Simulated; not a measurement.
**LaSe: stress in a strained cell**

Aim: deform LaSe (zz strain of +2 %) and compute stress, forces and field gradients with LAPW, PAW and all-electron datasets made for the crystal.

Computed with an electronic-structure code (DFT PBEsol, scalar-relativistic, unless a step's input says otherwise).

**1. The starting structure**

Symmetry: Fm-3m, No. 225, cubic system. Conventional cell: a = 6.048 Å, b = 6.048 Å, c = 6.048 Å, α = 90.00°, β = 90.00°, γ = 90.00°. La (site symmetry m-3m) has 6 Se at 3.02 Å as nearest neighbours. Se (site symmetry m-3m) is surrounded by 6 La at 3.02 Å.

As a file:

```
La Se
1.0
     0.00000    3.02400    3.02400
     3.02400    0.00000    3.02400
     3.02400    3.02400    0.00000
La Se
1 1
Direct
  0.00000 0.00000 0.00000
  0.50000 0.50000 0.50000
```

Atoms are numbered in the order of the input: La1, Se2.

**2. After the deformation**

Space group Fm-3m before, I4/mmm after.

**3. LAPW, all electrons**

input.yaml reads:

```yaml
crystal:
  lattice:
    - [0.0, 3.024, 3.08448]
    - [3.024, 0.0, 3.08448]
    - [3.024, 3.024, 0.0]
  atoms:
    - { symbol: La, position: [0.0, 0.0, 0.0] }
    - { symbol: Se, position: [0.5, 0.5, 0.5] }
kpoints:
  mp_grid: { grid: [7, 7, 7] }
  band_path:
    path:
      - [0.0, 0.0, 0.0]
      - [0.0, 0.5, 0.5]
      - [0.25, 0.75, 0.5]
      - [0.0, 0.5, 0.0]
      - [0.0, 0.0, 0.0]
      - [0.5, 0.5, 0.0]
      - [0.3701460977, 0.6298539023, 0.0]
      - [-0.3701460977, 0.3701460977, 0.0]
      - [0.0, 0.0, 0.0]
    npoints: 5
scf:
  occupations: { method: fermi_dirac, width: 0.02 }
hamiltonian:
  xc: pbesol
  pseudopotentials: { kind: all_electron, lapw: { basis_error: 0.00025 } }
output:
  forces: true
  stress: true
  eigenvalues: true
```

Started as:

```bash
> dft run input.yaml --threads 1 --pin off --max-ram 3072MiB --backend cpu --events-out ev --progress --plain --runs-dir out
```

**4. PAW with frozen cores**

input.yaml reads:

```yaml
crystal:
  lattice:
    - [0.0, 3.024, 3.08448]
    - [3.024, 0.0, 3.08448]
    - [3.024, 3.024, 0.0]
  atoms:
    - { symbol: La, position: [0.0, 0.0, 0.0] }
    - { symbol: Se, position: [0.5, 0.5, 0.5] }
kpoints:
  mp_grid: { grid: [7, 7, 7] }
scf:
  occupations: { method: fermi_dirac, width: 0.02 }
hamiltonian:
  xc: pbesol
  pseudopotentials: { kind: paw }
output:
  forces: true
  stress: true
  eigenvalues: true
  efg: { contact_densities: true }
```

**5. All-electron PAW on datasets made for the crystal**

input.yaml: that of step 4 with these lines changed.

```diff
@@ -14,3 +14,3 @@
   xc: pbesol
-  pseudopotentials: { kind: paw }
+  pseudopotentials: { kind: all_electron, datasets: crystal }
 output:
```

(Steps that only read results are left out.)

Before running it: what results should come out? Wanted: pressure; largest shear or deviatoric stress.

The runs gave:

```
                                 quantity                                              value
                                 pressure  LAPW -2.29, PAW -2.31, crystal datasets -2.29 GPa
largest shear or deviatoric stress (LAPW)                                           1.65 GPa
```

What this shows: The largest part of the stress beyond the pressure is 1.65 GPa in size, in the zz component; the atoms are carried along and not relaxed. No run of the undeformed cell stands beside it, so the pressure holds what the given cell had before the change. PAW: stress within 0.02 GPa of LAPW. Crystal datasets: stress within 0.01 GPa of LAPW. Spin-orbit coupling is left out, though the cell holds La; in elements this heavy it can shift bands and gaps by tenths of an eV.

Time and hardware: 3 timed runs behind this (inputs of 2 atoms) needed 2.6 to 9.6 s of wall time each, on one thread of Intel Xeon 6975P-C (Granite Rapids). The hosts were shared, so the times are rough. The program was a development build.
